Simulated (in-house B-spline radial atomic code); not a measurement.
# Rg⁶⁺: G0W0 and RPA against the share of exact exchange in the start

Aim: vary the share of exact exchange in a PBE-based start for Rg⁶⁺ and follow the mean-field level, the G0W0 level and the RPA energy.

Method: RPA, second order, AC-SOSEX and G0W0 (contour deformation) on a scalar-relativistic mean field, all electrons; no spin-orbit coupling, Breit or QED terms, no two-electron picture change. Code: an in-house B-spline radial atomic code, version 1.

### 1 The atom as given

| Property | Result |
| --- | --- |
| element | roentgenium (Z = 111) |
| charge | +6 |
| electrons | 105 |
| configuration | [Rn] 5f14 6d5 (taken from the isoelectronic series) |
| Hamiltonian | scalar-relativistic (spin-free one-electron X2C), finite nucleus |
| shares of exact exchange | 0.00, 0.10, 0.20, 0.30, 0.40, 0.50, 0.60, 0.70, 0.80, 0.90, 1.00 |

Outer shells as boxes (Hund's rule):

Rg6+
```
[Rn] core
5f [↑↓][↑↓][↑↓][↑↓][↑↓][↑↓][↑↓]
6d [↑ ][↑ ][↑ ][↑ ][↑ ]
```

### 2 0 % exact exchange

The run's settings:

```ini
Z = 111
electrons = 105.0
configuration = [Rn] 5f14 6d5
hamiltonian = x2c
method = pbeh
lmax = 9
exact_exchange_fraction = 0.0
rms_radius = 6.0522139476378785
spin_polarised = True
box_radius = 9.29
intervals = 65
```

Command:

```bash
$ python run_gw.py task.json out
```

The settings of every run stand in task.json; they run in order.

From the run's result record (rounded, not every field):

```text
{
  "status": "converged",
  "energies [hartree]": {
    "mean_field": -45883.5345,
    "exx_total": -45867.17856,
    "exchange": -687.7314527,
    "rpa": -10.371243,
    "rpa_summed": -10.019029,
    "direct_second_order": -11.664997,
    "second_order_exchange": 2.8152556,
    "sosex": 2.6817815
  },
  "rpa_by_multipole [hartree]": [-1.9463, -3.40161, -1.69047, -1.20517, -0.717783, -0.489593, -0.296449, -0.161427, -0.0719712, -0.0268755, -0.00909431, -0.00196933, -0.000311091],
  "polarisability [bohr^3: independent particles, RPA]": [6.61041, 3.77911],
  "gap [hartree]": 0.2627593,
  "levels [hartree]": [
    {"name": "6d up", "occ": 1, "e": -2.900831, "sx": -1.303489, "vxc": -1.040905, "sc": 0.01123695, "z": 0.5191491, "qp": -3.153991, "tail": -0.001814387},
    {"name": "5f down", "occ": 1, "e": -5.184148, "sx": -3.034797, "vxc": -2.475043, "sc": 0.1179616, "z": 0.9258153, "qp": -5.633916, "tail": -0.007975837},
    {"name": "6d down", "occ": 0, "e": -2.745064, "sx": -0.5507244, "vxc": -0.8873715, "sc": -0.1327124, "z": 0.8120472, "qp": -2.543992, "tail": -0.002863412}
  ]
}
```

It took 8.3 s on 1 thread, shared host.

In the record, exx_total is the Hartree-Fock functional on the start's orbitals, rpa_summed the RPA energy up to lmax and rpa the same with the tail beyond it, gap the smallest same-spin excitation energy of the start. For a level, e is the start's value, sx and sc the exchange and correlation self-energies, vxc the start's own term, z the quasi-particle weight, and qp = e + sx − vxc + sc + tail. Deeper levels of weight under 0.85 meet poles of the self-energy and are not shown.

The G0W0 solution for 6d↑ has a weight of 0.52, outside the trusted range of 0.6 to 1, so it is left out of the comparison.

The largest part of the RPA energy comes from multipole 1 (34 % of the sum).

### 3 10 % exact exchange

Changes to the settings of step 2:

```diff
@@ -6,3 +6,3 @@
 lmax = 9
-exact_exchange_fraction = 0.0
+exact_exchange_fraction = 0.1
 rms_radius = 6.0522139476378785
```

From the record:

```text
{
  "status": "converged",
  "energies [hartree]": {
    "mean_field": -45882.60055,
    "exx_total": -45867.20034,
    "exchange": -687.7523361,
    "rpa": -10.313216,
    "rpa_summed": -9.9616904,
    "direct_second_order": -11.575808,
    "second_order_exchange": 2.7963117,
    "sosex": 2.6666149
  },
  "rpa_by_multipole [hartree]": [-1.93522, -3.37882, -1.68048, -1.19866, -0.714622, -0.487543, -0.295451, -0.160925, -0.0717946, -0.0268188, -0.0090776, -0.00196624, -0.000310676],
  "polarisability [bohr^3: independent particles, RPA]": [6.33091, 3.66726],
  "gap [hartree]": 0.3163538,
  "levels [hartree]": [
    {"name": "6d up", "occ": 1, "e": -2.930678, "sx": -1.30616, "vxc": -1.074311, "sc": -0.01067371, "z": 0.8564545, "qp": -3.176185, "tail": -0.002984565},
    {"name": "5f down", "occ": 1, "e": -5.245107, "sx": -3.035821, "vxc": -2.540001, "sc": 0.1102149, "z": 0.904438, "qp": -5.638486, "tail": -0.007773674},
    {"name": "6d down", "occ": 0, "e": -2.716311, "sx": -0.5466647, "vxc": -0.8555109, "sc": -0.1230157, "z": 0.9132044, "qp": -2.533673, "tail": -0.003192745}
  ]
}
```

Wall time 7.6 s (1 thread, shared host).

Highest level 6d↑: -79.75 eV in the start, -86.43 eV after G0W0, weight 0.86.

### 4 20 % exact exchange

Changes to the settings of step 3:

```diff
@@ -6,3 +6,3 @@
 lmax = 9
-exact_exchange_fraction = 0.1
+exact_exchange_fraction = 0.2
 rms_radius = 6.0522139476378785
```

From the record:

```text
{
  "status": "converged",
  "energies [hartree]": {
    "mean_field": -45881.66896,
    "exx_total": -45867.21971,
    "exchange": -687.773104,
    "rpa": -10.256507,
    "rpa_summed": -9.9056669,
    "direct_second_order": -11.489505,
    "second_order_exchange": 2.7782153,
    "sosex": 2.6519781
  },
  "rpa_by_multipole [hartree]": [-1.92431, -3.35659, -1.67083, -1.19229, -0.711509, -0.485525, -0.294464, -0.160429, -0.0716194, -0.0267625, -0.00906098, -0.00196318, -0.000310262],
  "polarisability [bohr^3: independent particles, RPA]": [6.0731, 3.56192],
  "gap [hartree]": 0.3701354,
  "levels [hartree]": [
    {"name": "6d up", "occ": 1, "e": -2.960674, "sx": -1.308807, "vxc": -1.107849, "sc": -0.01700311, "z": 0.9299101, "qp": -3.181867, "tail": -0.003233016},
    {"name": "6p down", "occ": 1, "e": -4.944123, "sx": -1.713158, "vxc": -1.448501, "sc": -0.006341975, "z": 0.9028664, "qp": -5.219102, "tail": -0.003980216},
    {"name": "5f down", "occ": 1, "e": -5.306203, "sx": -3.036828, "vxc": -2.605065, "sc": 0.1060855, "z": 0.9284321, "qp": -5.639842, "tail": -0.007962097},
    {"name": "6d down", "occ": 0, "e": -2.687644, "sx": -0.5426048, "vxc": -0.8237777, "sc": -0.1176433, "z": 0.9420245, "qp": -2.52738, "tail": -0.003265079}
  ]
}
```

Wall time 7.4 s (1 thread, shared host).

G0W0 moves 6d↑ down by 6.02 eV, to -86.58 eV.

### 5 30 % exact exchange

Changes to the settings of step 4:

```diff
@@ -6,3 +6,3 @@
 lmax = 9
-exact_exchange_fraction = 0.2
+exact_exchange_fraction = 0.3
 rms_radius = 6.0522139476378785
```

From the record:

```text
{
  "status": "converged",
  "energies [hartree]": {
    "mean_field": -45880.73971,
    "exx_total": -45867.23667,
    "exchange": -687.7937583,
    "rpa": -10.201017,
    "rpa_summed": -9.8508584,
    "direct_second_order": -11.40583,
    "second_order_exchange": 2.7608197,
    "sosex": 2.6377942
  },
  "rpa_by_multipole [hartree]": [-1.91358, -3.3349, -1.66146, -1.18604, -0.708442, -0.483539, -0.293488, -0.159939, -0.0714456, -0.0267065, -0.00904444, -0.00196012, -0.000309849],
  "polarisability [bohr^3: independent particles, RPA]": [5.83448, 3.46248],
  "gap [hartree]": 0.4241017,
  "levels [hartree]": [
    {"name": "6d up", "occ": 1, "e": -2.990816, "sx": -1.31143, "vxc": -1.141519, "sc": -0.01986726, "z": 0.9513339, "qp": -3.183895, "tail": -0.003300481},
    {"name": "6p down", "occ": 1, "e": -4.984508, "sx": -1.713894, "vxc": -1.492036, "sc": -0.01177308, "z": 0.9394906, "qp": -5.222269, "tail": -0.004129842},
    {"name": "5f down", "occ": 1, "e": -5.367432, "sx": -3.037818, "vxc": -2.670234, "sc": 0.0998144, "z": 0.9394308, "qp": -5.64324, "tail": -0.008038006},
    {"name": "6d down", "occ": 0, "e": -2.659066, "sx": -0.5385433, "vxc": -0.7921718, "sc": -0.1137248, "z": 0.9542821, "qp": -2.522441, "tail": -0.003278734}
  ]
}
```

It took 7.2 s on 1 thread, shared host.

Highest level 6d↑: -81.38 eV in the start, -86.64 eV after G0W0, weight 0.95.

### 6 40 % exact exchange

Changes to the settings of step 5:

```diff
@@ -6,3 +6,3 @@
 lmax = 9
-exact_exchange_fraction = 0.3
+exact_exchange_fraction = 0.4
 rms_radius = 6.0522139476378785
```

From the record:

```text
{
  "status": "converged",
  "energies [hartree]": {
    "mean_field": -45879.8128,
    "exx_total": -45867.25125,
    "exchange": -687.8143008,
    "rpa": -10.146664,
    "rpa_summed": -9.7971829,
    "direct_second_order": -11.324577,
    "second_order_exchange": 2.7440305,
    "sosex": 2.6240093
  },
  "rpa_by_multipole [hartree]": [-1.90301, -3.31373, -1.65233, -1.17992, -0.70542, -0.481583, -0.292525, -0.159454, -0.0712732, -0.0266509, -0.00902799, -0.00195708, -0.000309437],
  "polarisability [bohr^3: independent particles, RPA]": [5.61291, 3.36839],
  "gap [hartree]": 0.4782501,
  "levels [hartree]": [
    {"name": "6d up", "occ": 1, "e": -3.021104, "sx": -1.314029, "vxc": -1.175319, "sc": -0.02157857, "z": 0.960614, "qp": -3.184718, "tail": -0.003325725},
    {"name": "6p down", "occ": 1, "e": -5.024945, "sx": -1.714606, "vxc": -1.535579, "sc": -0.01515927, "z": 0.9513344, "qp": -5.223301, "tail": -0.004170186},
    {"name": "5f down", "occ": 1, "e": -5.428793, "sx": -3.038792, "vxc": -2.735506, "sc": 0.09400826, "z": 0.9364546, "qp": -5.646065, "tail": -0.007994347},
    {"name": "6d down", "occ": 0, "e": -2.630575, "sx": -0.5344786, "vxc": -0.7606931, "sc": -0.1104942, "z": 0.9610167, "qp": -2.518127, "tail": -0.003272883}
  ]
}
```

Run time: 7.2 s. Hardware: 1 thread, shared host.

The 6d↑ level moves from -82.21 to -86.66 eV (weight 0.96).

### 7 50 % exact exchange

Changes to the settings of step 6:

```diff
@@ -6,3 +6,3 @@
 lmax = 9
-exact_exchange_fraction = 0.4
+exact_exchange_fraction = 0.5
 rms_radius = 6.0522139476378785
```

From the record:

```text
{
  "status": "converged",
  "energies [hartree]": {
    "mean_field": -45878.88822,
    "exx_total": -45867.26345,
    "exchange": -687.8347332,
    "rpa": -10.093382,
    "rpa_summed": -9.7445742,
    "direct_second_order": -11.245577,
    "second_order_exchange": 2.7277809,
    "sosex": 2.610588
  },
  "rpa_by_multipole [hartree]": [-1.8926, -3.29303, -1.64341, -1.17391, -0.702441, -0.479656, -0.291572, -0.158975, -0.071102, -0.0265957, -0.00901163, -0.00195405, -0.000309026],
  "polarisability [bohr^3: independent particles, RPA]": [5.40658, 3.27919],
  "gap [hartree]": 0.5325779,
  "levels [hartree]": [
    {"name": "6d up", "occ": 1, "e": -3.051537, "sx": -1.316604, "vxc": -1.209248, "sc": -0.02276145, "z": 0.9657775, "qp": -3.184991, "tail": -0.003336746},
    {"name": "6p down", "occ": 1, "e": -5.065431, "sx": -1.715295, "vxc": -1.579128, "sc": -0.01775216, "z": 0.9573345, "qp": -5.223535, "tail": -0.004184882},
    {"name": "6d down", "occ": 0, "e": -2.602173, "sx": -0.5304092, "vxc": -0.7293417, "sc": -0.1076662, "z": 0.9653688, "qp": -2.514165, "tail": -0.003258686}
  ]
}
```

It took 7.2 s on 1 thread, shared host.

The 6d↑ level moves from -83.04 to -86.67 eV (weight 0.97).

### 8 60 % exact exchange

Changes to the settings of step 7:

```diff
@@ -6,3 +6,3 @@
 lmax = 9
-exact_exchange_fraction = 0.5
+exact_exchange_fraction = 0.6
 rms_radius = 6.0522139476378785
```

From the record:

```text
{
  "status": "converged",
  "energies [hartree]": {
    "mean_field": -45877.96597,
    "exx_total": -45867.27329,
    "exchange": -687.8550571,
    "rpa": -10.041121,
    "rpa_summed": -9.6929836,
    "direct_second_order": -11.168696,
    "second_order_exchange": 2.7120199,
    "sosex": 2.5975023
  },
  "rpa_by_multipole [hartree]": [-1.88235, -3.2728, -1.6347, -1.16802, -0.699505, -0.477758, -0.29063, -0.158501, -0.0709322, -0.0265408, -0.00899535, -0.00195103, -0.000308616],
  "polarisability [bohr^3: independent particles, RPA]": [5.21395, 3.19447],
  "gap [hartree]": 0.5870826,
  "levels [hartree]": [
    {"name": "6d up", "occ": 1, "e": -3.082112, "sx": -1.319156, "vxc": -1.243304, "sc": -0.0236483, "z": 0.9691527, "qp": -3.184953, "tail": -0.003341527},
    {"name": "6p down", "occ": 1, "e": -5.105966, "sx": -1.71596, "vxc": -1.622682, "sc": -0.01990538, "z": 0.9612045, "qp": -5.223339, "tail": -0.004190141},
    {"name": "5f down", "occ": 1, "e": -5.551904, "sx": -3.040691, "vxc": -2.866352, "sc": 0.08766264, "z": 0.9355803, "qp": -5.646531, "tail": -0.007951415},
    {"name": "6d down", "occ": 0, "e": -2.573861, "sx": -0.5263336, "vxc": -0.6981178, "sc": -0.1051068, "z": 0.968498, "qp": -2.510424, "tail": -0.003240269}
  ]
}
```

Run time: 7.1 s. Hardware: 1 thread, shared host.

G0W0 moves 6d↑ down by 2.80 eV, to -86.67 eV.

### 9 70 % exact exchange

Changes to the settings of step 8:

```diff
@@ -6,3 +6,3 @@
 lmax = 9
-exact_exchange_fraction = 0.6
+exact_exchange_fraction = 0.7
 rms_radius = 6.0522139476378785
```

From the record:

```text
{
  "status": "converged",
  "energies [hartree]": {
    "mean_field": -45877.04603,
    "exx_total": -45867.28079,
    "exchange": -687.8752742,
    "rpa": -9.9898317,
    "rpa_summed": -9.6423606,
    "direct_second_order": -11.093806,
    "second_order_exchange": 2.6967071,
    "sosex": 2.5847283
  },
  "rpa_by_multipole [hartree]": [-1.87225, -3.25301, -1.62616, -1.16223, -0.69661, -0.475886, -0.289699, -0.158032, -0.0707637, -0.0264862, -0.00897915, -0.00194803, -0.000308208],
  "polarisability [bohr^3: independent particles, RPA]": [5.03366, 3.11389],
  "gap [hartree]": 0.6417612,
  "levels [hartree]": [
    {"name": "6d up", "occ": 1, "e": -3.112829, "sx": -1.321684, "vxc": -1.277487, "sc": -0.0243472, "z": 0.971607, "qp": -3.184717, "tail": -0.003343034},
    {"name": "6p down", "occ": 1, "e": -5.146548, "sx": -1.716602, "vxc": -1.66624, "sc": -0.02176573, "z": 0.9640616, "qp": -5.222867, "tail": -0.004190803},
    {"name": "5f down", "occ": 1, "e": -5.61365, "sx": -3.041617, "vxc": -2.931924, "sc": 0.08268057, "z": 0.9525528, "qp": -5.648739, "tail": -0.008077343},
    {"name": "6d down", "occ": 0, "e": -2.54564, "sx": -0.5222501, "vxc": -0.6670221, "sc": -0.1027444, "z": 0.9709171, "qp": -2.506831, "tail": -0.003219111}
  ]
}
```

Wall time 7.2 s (1 thread, shared host).

G0W0 moves 6d↑ down by 1.96 eV, to -86.66 eV.

### 10 80 % exact exchange

Changes to the settings of step 9:

```diff
@@ -6,3 +6,3 @@
 lmax = 9
-exact_exchange_fraction = 0.7
+exact_exchange_fraction = 0.8
 rms_radius = 6.0522139476378785
```

From the record:

```text
{
  "status": "converged",
  "energies [hartree]": {
    "mean_field": -45876.12841,
    "exx_total": -45867.28596,
    "exchange": -687.895386,
    "rpa": -9.9394712,
    "rpa_summed": -9.592663,
    "direct_second_order": -11.020796,
    "second_order_exchange": 2.6818089,
    "sosex": 2.5722456
  },
  "rpa_by_multipole [hartree]": [-1.86229, -3.23365, -1.61779, -1.15654, -0.693754, -0.474042, -0.288779, -0.157569, -0.0705965, -0.026432, -0.00896304, -0.00194504, -0.0003078],
  "polarisability [bohr^3: independent particles, RPA]": [4.86456, 3.0371],
  "gap [hartree]": 0.6966108,
  "levels [hartree]": [
    {"name": "6d up", "occ": 1, "e": -3.143688, "sx": -1.324189, "vxc": -1.311795, "sc": -0.02491565, "z": 0.9735246, "qp": -3.18434, "tail": -0.003342901},
    {"name": "6p down", "occ": 1, "e": -5.187176, "sx": -1.717221, "vxc": -1.709801, "sc": -0.02340836, "z": 0.9663437, "qp": -5.222194, "tail": -0.004189291},
    {"name": "5f down", "occ": 1, "e": -5.675521, "sx": -3.042528, "vxc": -2.997593, "sc": 0.07858598, "z": 0.9572486, "qp": -5.649969, "tail": -0.008099102},
    {"name": "6d down", "occ": 0, "e": -2.517511, "sx": -0.5181569, "vxc": -0.6360551, "sc": -0.1005356, "z": 0.9728833, "qp": -2.503345, "tail": -0.003196428}
  ]
}
```

Run time: 7.3 s. Hardware: 1 thread, shared host.

G0W0 moves 6d↑ down by 1.11 eV, to -86.65 eV.

### 11 90 % exact exchange

Changes to the settings of step 10:

```diff
@@ -6,3 +6,3 @@
 lmax = 9
-exact_exchange_fraction = 0.8
+exact_exchange_fraction = 0.9
 rms_radius = 6.0522139476378785
```

From the record:

```text
{
  "status": "converged",
  "energies [hartree]": {
    "mean_field": -45875.21309,
    "exx_total": -45867.28882,
    "exchange": -687.915394,
    "rpa": -9.8900014,
    "rpa_summed": -9.5438525,
    "direct_second_order": -10.949567,
    "second_order_exchange": 2.667297,
    "sosex": 2.5600359
  },
  "rpa_by_multipole [hartree]": [-1.85248, -3.21469, -1.60958, -1.15096, -0.690937, -0.472222, -0.287868, -0.15711, -0.0704306, -0.0263782, -0.00894702, -0.00194206, -0.000307394],
  "polarisability [bohr^3: independent particles, RPA]": [4.70562, 2.96385],
  "gap [hartree]": 0.7516286,
  "levels [hartree]": [
    {"name": "6d up", "occ": 1, "e": -3.174685, "sx": -1.32667, "vxc": -1.346226, "sc": -0.02538755, "z": 0.9750982, "qp": -3.183858, "tail": -0.003341545},
    {"name": "6p down", "occ": 1, "e": -5.227848, "sx": -1.717817, "vxc": -1.753364, "sc": -0.02487798, "z": 0.9682556, "qp": -5.221365, "tail": -0.004186072},
    {"name": "5f down", "occ": 1, "e": -5.737516, "sx": -3.043424, "vxc": -3.063358, "sc": 0.07487621, "z": 0.9601314, "qp": -5.650811, "tail": -0.008105206},
    {"name": "6d down", "occ": 0, "e": -2.489475, "sx": -0.5140523, "vxc": -0.6052177, "sc": -0.09845177, "z": 0.9745393, "qp": -2.499934, "tail": -0.003172678}
  ]
}
```

Run time: 6.9 s. Hardware: 1 thread, shared host.

G0W0 moves 6d↑ down by 0.250 eV, to -86.64 eV.

### 12 100 % exact exchange

Changes to the settings of step 11:

```diff
@@ -6,3 +6,3 @@
 lmax = 9
-exact_exchange_fraction = 0.9
+exact_exchange_fraction = 1.0
 rms_radius = 6.0522139476378785
```

From the record:

```text
{
  "status": "converged",
  "energies [hartree]": {
    "mean_field": -45874.30007,
    "exx_total": -45867.28937,
    "exchange": -687.9352997,
    "rpa": -9.8413848,
    "rpa_summed": -9.4958916,
    "direct_second_order": -10.880027,
    "second_order_exchange": 2.6531466,
    "sosex": 2.5480813
  },
  "rpa_by_multipole [hartree]": [-1.8428, -3.19612, -1.60153, -1.14547, -0.688158, -0.470428, -0.286967, -0.156656, -0.0702658, -0.0263247, -0.00893107, -0.0019391, -0.000306989],
  "polarisability [bohr^3: independent particles, RPA]": [4.55595, 2.89387],
  "gap [hartree]": 0.8068113,
  "levels [hartree]": [
    {"name": "6d up", "occ": 1, "e": -3.205821, "sx": -1.329129, "vxc": -1.380781, "sc": -0.02578512, "z": 0.976435, "qp": -3.183294, "tail": -0.003339427},
    {"name": "6p down", "occ": 1, "e": -5.268563, "sx": -1.718392, "vxc": -1.796928, "sc": -0.0262054, "z": 0.9699075, "qp": -5.220414, "tail": -0.00418177},
    {"name": "5f down", "occ": 1, "e": -5.799632, "sx": -3.044307, "vxc": -3.129217, "sc": 0.07143861, "z": 0.962381, "qp": -5.651389, "tail": -0.008106215},
    {"name": "6d down", "occ": 0, "e": -2.461533, "sx": -0.5099344, "vxc": -0.5745111, "sc": -0.09647335, "z": 0.9759708, "qp": -2.496578, "tail": -0.003148189}
  ]
}
```

Wall time 6.7 s (1 thread, shared host).

The 6d↑ level moves from -87.23 to -86.62 eV (weight 0.98).

### 13 The members side by side

| share | level | mean field (eV) | G0W0 (eV) | weight | RPA (hartree) | RPA+SOSEX (hartree) | α, direct RPA (bohr³) | time |
| --- | --- | --- | --- | --- | --- | --- | --- | --- |
| 0.00 | 6d↑ | -78.94 | - | - | -10.37124 | -7.68946 | 3.779 | 8.3 s |
| 0.10 | 6d↑ | -79.75 | -86.43 | 0.856 | -10.31322 | -7.64660 | 3.667 | 7.6 s |
| 0.20 | 6d↑ | -80.56 | -86.58 | 0.930 | -10.25651 | -7.60453 | 3.562 | 7.4 s |
| 0.30 | 6d↑ | -81.38 | -86.64 | 0.951 | -10.20102 | -7.56322 | 3.462 | 7.2 s |
| 0.40 | 6d↑ | -82.21 | -86.66 | 0.961 | -10.14666 | -7.52265 | 3.368 | 7.2 s |
| 0.50 | 6d↑ | -83.04 | -86.67 | 0.966 | -10.09338 | -7.48279 | 3.279 | 7.2 s |
| 0.60 | 6d↑ | -83.87 | -86.67 | 0.969 | -10.04112 | -7.44362 | 3.194 | 7.1 s |
| 0.70 | 6d↑ | -84.70 | -86.66 | 0.972 | -9.98983 | -7.40510 | 3.114 | 7.2 s |
| 0.80 | 6d↑ | -85.54 | -86.65 | 0.974 | -9.93947 | -7.36723 | 3.037 | 7.3 s |
| 0.90 | 6d↑ | -86.39 | -86.64 | 0.975 | -9.89000 | -7.32997 | 2.964 | 6.9 s |
| 1.00 | 6d↑ | -87.23 | -86.62 | 0.976 | -9.84138 | -7.29330 | 2.894 | 6.7 s |

Times are single runs on a shared host.

### 14 Results

```
                                       quantity                                                     value
highest level, mean field (range over the runs)                                       -87.23 to -78.94 eV
      highest level, G0W0 (range over the runs)  -86.67 to -86.43 eV (10 of 11 runs have a usable weight)
                         RPA correlation energy                                   -10.37 to -9.84 hartree
                                      RPA+SOSEX                                -7.6895 to -7.2933 hartree
```

**Reading.** Across the starts the mean-field level varies by 7.49 eV and the G0W0 level by 0.24 eV (3.2 % as much). These spreads count the runs with a usable weight. The correction changes sign near 93 % exact exchange, where the start's level already equals its G0W0 level. RPA gives the most correlation at 0 % exact exchange and the least at 100 % exact exchange (5.1 % apart); over the runs it loosely follows the gap of the start, as smaller excitation energies give more correlation. Spin-orbit coupling, which splits the 6d shell strongly in so heavy an element, is left out.
